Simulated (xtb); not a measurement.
# CH2AlNS (AlH2(NCS)) at GFN2-xTB

Aim: the vertical electron affinity of CH2AlNS (AlH2(NCS)) at GFN2-xTB, from 2 runs. 

Program for the calculation: xtb 6.7.1.

21 further runs of the same task are left out: 21 set aside as unsound or not needed.

## (1) Starting point

CH2AlNS: 6 atoms, total charge 0, spin state singlet. As SMILES, `[H][Al]([H])[N]=C=S`. Geometry: a GFN2-xTB relaxation, a rough one for these elements and not checked as a minimum.

Bond lengths: Al1–N4 1.790 Å, N4–C5 1.205 Å, C5–S6 1.548 Å, Al1–H2 1.535 Å, Al1–H3 1.534 Å. Angles: Al1–N4–C5 178.6°, N4–C5–S6 180.0°, H2–Al1–N4 119.5°, H3–Al1–N4 119.6°, H2–Al1–H3 120.9°.

## (2) Energy and gradient at GFN2-xTB

The input, input.xyz:

```xyz
6
AlH2(NCS)
Al     0.651170     1.127960    -0.004460
H      2.184710     1.108260     0.048360
H     -0.120470     2.453950    -0.032570
N     -0.249290    -0.418940    -0.021470
C     -0.848420    -1.463820    -0.005350
S     -1.617690    -2.807410     0.015490
```

Started as:

```sh
$ xtb --chrg 0 --json --gfn 2 --grad -- input.xyz > out.txt
```

Output:

```text
* xtb version 6.7.1
   ID    Z sym.   atoms
    1   13 Al     1
    2    1 H      2, 3
    3    7 N      4
    4    6 C      5
    5   16 S      6

           -------------------------------------------------
          |                Calculation Setup                |
           -------------------------------------------------

          program call               : xtb --chrg 0 --json --gfn 2 --grad -- input.xyz
          coordinate file            : input.xyz
          omp threads                :                     1

           -------------------------------------------------
          |                 G F N 2 - x T B                 |
           -------------------------------------------------

      * Hamiltonian:
        H0-scaling (s, p, d)           1.850000    2.230000    2.230000
        zeta-weighting                 0.500000
      * Dispersion:
        s8                             2.700000
        a1                             0.520000
        a2                             5.000000
        s9                             5.000000
      * Repulsion:
        kExp                           1.500000    1.000000
        rExp                           1.000000
      * Coulomb:
        alpha                          2.000000
        third order                    shell-resolved
        anisotropic                    true
        a3                             3.000000
        a5                             4.000000
        cn-shift                       1.200000
        cn-exp                         4.000000
        max-rad                        5.000000

          ...................................................
          :                      SETUP                      :
          :.................................................:
          :  # basis functions                  30          :
          :  # atomic orbitals                  28          :
          :  # shells                           12          :
          :  # electrons                        20          :
          :  max. iterations                   250          :
          :  Hamiltonian                  GFN2-xTB          :
          :  restarted?                      false          :
          :  GBSA solvation                  false          :
          :  PC potential                    false          :
          :  electronic temp.          300.0000000     K    :
          :  accuracy                    1.0000000          :
          :  -> integral cutoff          0.2500000E+02      :
          :  -> integral neglect         0.1000000E-07      :
          :  -> SCF convergence          0.1000000E-05 Eh   :
          :  -> wf. convergence          0.1000000E-03 e    :
          :  Broyden damping             0.4000000          :
          :  net charge                          0          :
          :  unpaired electrons                  0          :
          ...................................................

 iter      E             dE          RMSdq      gap      omega  full diag
   1    -10.4602847 -0.104603E+02  0.287E+01    3.39       0.0  T
   2    -10.5250837 -0.647990E-01  0.156E+01    3.57       1.0  T
   3    -10.4696572  0.554265E-01  0.977E+00    4.33       1.0  T
   4    -10.5654431 -0.957860E-01  0.188E+00    3.91       1.0  T
   5    -10.5670362 -0.159304E-02  0.118E+00    3.97       1.0  T
   6    -10.5686027 -0.156653E-02  0.478E-01    3.94       1.0  T
   7    -10.5688462 -0.243503E-03  0.160E-01    3.98       1.0  T
   8    -10.5688763 -0.300597E-04  0.403E-02    3.96       1.0  T
   9    -10.5688775 -0.128643E-05  0.251E-02    3.97       1.6  T
  10    -10.5688781 -0.572322E-06  0.617E-03    3.97       6.6  T
  11    -10.5688782 -0.448263E-07  0.335E-03    3.96      12.2  T
  12    -10.5688782 -0.589336E-08  0.603E-04    3.97      67.7  T
  13    -10.5688782 -0.110001E-09  0.859E-05    3.97     475.4  T

   *** convergence criteria satisfied after 13 iterations ***

         #    Occupation            Energy/Eh            Energy/eV
      -------------------------------------------------------------
         1        2.0000           -0.7318299             -19.9141
       ...           ...                  ...                  ...
         4        2.0000           -0.5277114             -14.3598
         5        2.0000           -0.5250487             -14.2873
         6        2.0000           -0.5240745             -14.2608
         7        2.0000           -0.4727783             -12.8650
         8        2.0000           -0.4263336             -11.6011
         9        2.0000           -0.4139839             -11.2651
        10        2.0000           -0.4131470             -11.2423 (HOMO)
        11                         -0.2674325              -7.2772 (LUMO)
        12                         -0.2663443              -7.2476
        13                         -0.2424714              -6.5980
        14                         -0.2087814              -5.6812
        15                         -0.1967199              -5.3530
       ...                                ...                  ...
        28                          1.2178703              33.1399
      -------------------------------------------------------------
                  HL-Gap            0.1457145 Eh            3.9651 eV
             Fermi-level           -0.3402897 Eh           -9.2598 eV

 SCC (total)                   0 d,  0 h,  0 min,  0.004 sec
 SCC setup                      ...        0 min,  0.000 sec (  1.904%)
 Dispersion                     ...        0 min,  0.000 sec (  0.758%)
 classical contributions        ...        0 min,  0.000 sec (  0.350%)
 integral evaluation            ...        0 min,  0.001 sec ( 15.713%)
 iterations                     ...        0 min,  0.002 sec ( 57.804%)
 molecular gradient             ...        0 min,  0.001 sec ( 21.666%)
 printout                       ...        0 min,  0.000 sec (  1.404%)

         :::::::::::::::::::::::::::::::::::::::::::::::::::::
         ::                     SUMMARY                     ::
         :::::::::::::::::::::::::::::::::::::::::::::::::::::
         :: total energy             -10.427370719974 Eh    ::
         :: gradient norm              0.000345848396 Eh/a0 ::
         :: HOMO-LUMO gap              3.965092967398 eV    ::
         ::.................................................::
         :: SCC energy               -10.568879502093 Eh    ::
         :: -> isotropic ES            0.033099293682 Eh    ::
         :: -> anisotropic ES          0.006236890531 Eh    ::
         :: -> anisotropic XC         -0.001887684056 Eh    ::
         :: -> dispersion             -0.003380199836 Eh    ::
         :: repulsion energy           0.141508782119 Eh    ::
         :: add. restraining           0.000000000000 Eh    ::
         :: total charge               0.000000000000 e     ::
         :::::::::::::::::::::::::::::::::::::::::::::::::::::

           -------------------------------------------------
          |                Property Printout                |
           -------------------------------------------------

    * Orbital Energies and Occupations

         #    Occupation            Energy/Eh            Energy/eV
      -------------------------------------------------------------
         1        2.0000           -0.7318299             -19.9141
         2        2.0000           -0.6731526             -18.3174
         3        2.0000           -0.5682458             -15.4628
         4        2.0000           -0.5277114             -14.3598
         5        2.0000           -0.5250487             -14.2873
         6        2.0000           -0.5240745             -14.2608
         7        2.0000           -0.4727783             -12.8650
         8        2.0000           -0.4263336             -11.6011
         9        2.0000           -0.4139839             -11.2651
        10        2.0000           -0.4131470             -11.2423 (HOMO)
        11                         -0.2674325              -7.2772 (LUMO)
        12                         -0.2663443              -7.2476
        13                         -0.2424714              -6.5980
        14                         -0.2087814              -5.6812
        15                         -0.1967199              -5.3530
        16                         -0.1561850              -4.2500
        17                         -0.1451894              -3.9508
        18                         -0.0953856              -2.5956
        19                         -0.0473431              -1.2883
        20                         -0.0120130              -0.3269
        21                         -0.0120029              -0.3266
       ...                                ...                  ...
        28                          1.2178703              33.1399
      -------------------------------------------------------------
                  HL-Gap            0.1457145 Eh            3.9651 eV
             Fermi-level           -0.3402897 Eh           -9.2598 eV

     #   Z          covCN         q      C6AA      α(0)
     1  13 Al       2.568     0.409    93.619    19.805
     2   1 H        0.884    -0.118     6.272     3.920
     3   1 H        0.884    -0.118     6.263     3.917
     4   7 N        1.712    -0.214    26.404     7.599
     5   6 C        1.903     0.180    26.797     8.360
     6  16 S        0.995    -0.138   144.925    20.361

 Mol. C6AA /au·bohr⁶  :       1348.879338
 Mol. C8AA /au·bohr⁸  :      60571.586459
 Mol. α(0) /au        :         63.962778

Wiberg/Mayer (AO) data.
largest (>0.10) Wiberg bond orders for each atom

 ---------------------------------------------------------------------------
     #   Z sym  total        # sym  WBO       # sym  WBO       # sym  WBO
 ---------------------------------------------------------------------------
     1  13 Al   3.122 --     4 N    1.104     3 H    0.907     2 H    0.907
                             6 S    0.129
     2   1 H    0.985 --     1 Al   0.907
     3   1 H    0.985 --     1 Al   0.907
     4   7 N    3.500 --     5 C    2.002     1 Al   1.104     6 S    0.341
     5   6 C    3.956 --     4 N    2.002     6 S    1.875
     6  16 S    2.345 --     5 C    1.875     4 N    0.341     1 Al   0.129
 ---------------------------------------------------------------------------

Topologies differ in total number of bonds
Writing topology from bond orders to xtbtopo.mol

molecular dipole:
                 x           y           z       tot (Debye)
 q only:        0.276       0.480      -0.004
   full:        0.285       0.495      -0.006       1.453
molecular quadrupole (traceless):
                xx          xy          yy          xz          yz          zz
 q only:       -0.355      -2.023      -2.706      -0.059       0.035       3.061
  q+dip:        0.104      -1.922      -2.120      -0.019       0.016       2.015
   full:       -2.564      -2.170      -5.101      -0.273       0.074       7.665

           -------------------------------------------------
          | TOTAL ENERGY              -10.427370719974 Eh   |
          | GRADIENT NORM               0.000345848396 Eh/α |
          | HOMO-LUMO GAP               3.965092967398 eV   |
           -------------------------------------------------

------------------------------------------------------------------------
------------------------------------------------------------------------
 total:
 * wall-time:     0 d,  0 h,  0 min,  0.014 sec
 *  cpu-time:     0 d,  0 h,  0 min,  0.014 sec
 * ratio c/w:     1.000 speedup
 SCF:
 * wall-time:     0 d,  0 h,  0 min,  0.004 sec
 *  cpu-time:     0 d,  0 h,  0 min,  0.004 sec
 * ratio c/w:     1.000 speedup
```

Standard error:

```text
normal termination of xtb
```

Run time: 0.039 s. Hardware: 1 thread of AMD EPYC 9R14 (Zen 4), shared host.

(Continued in part 2 of 2.)
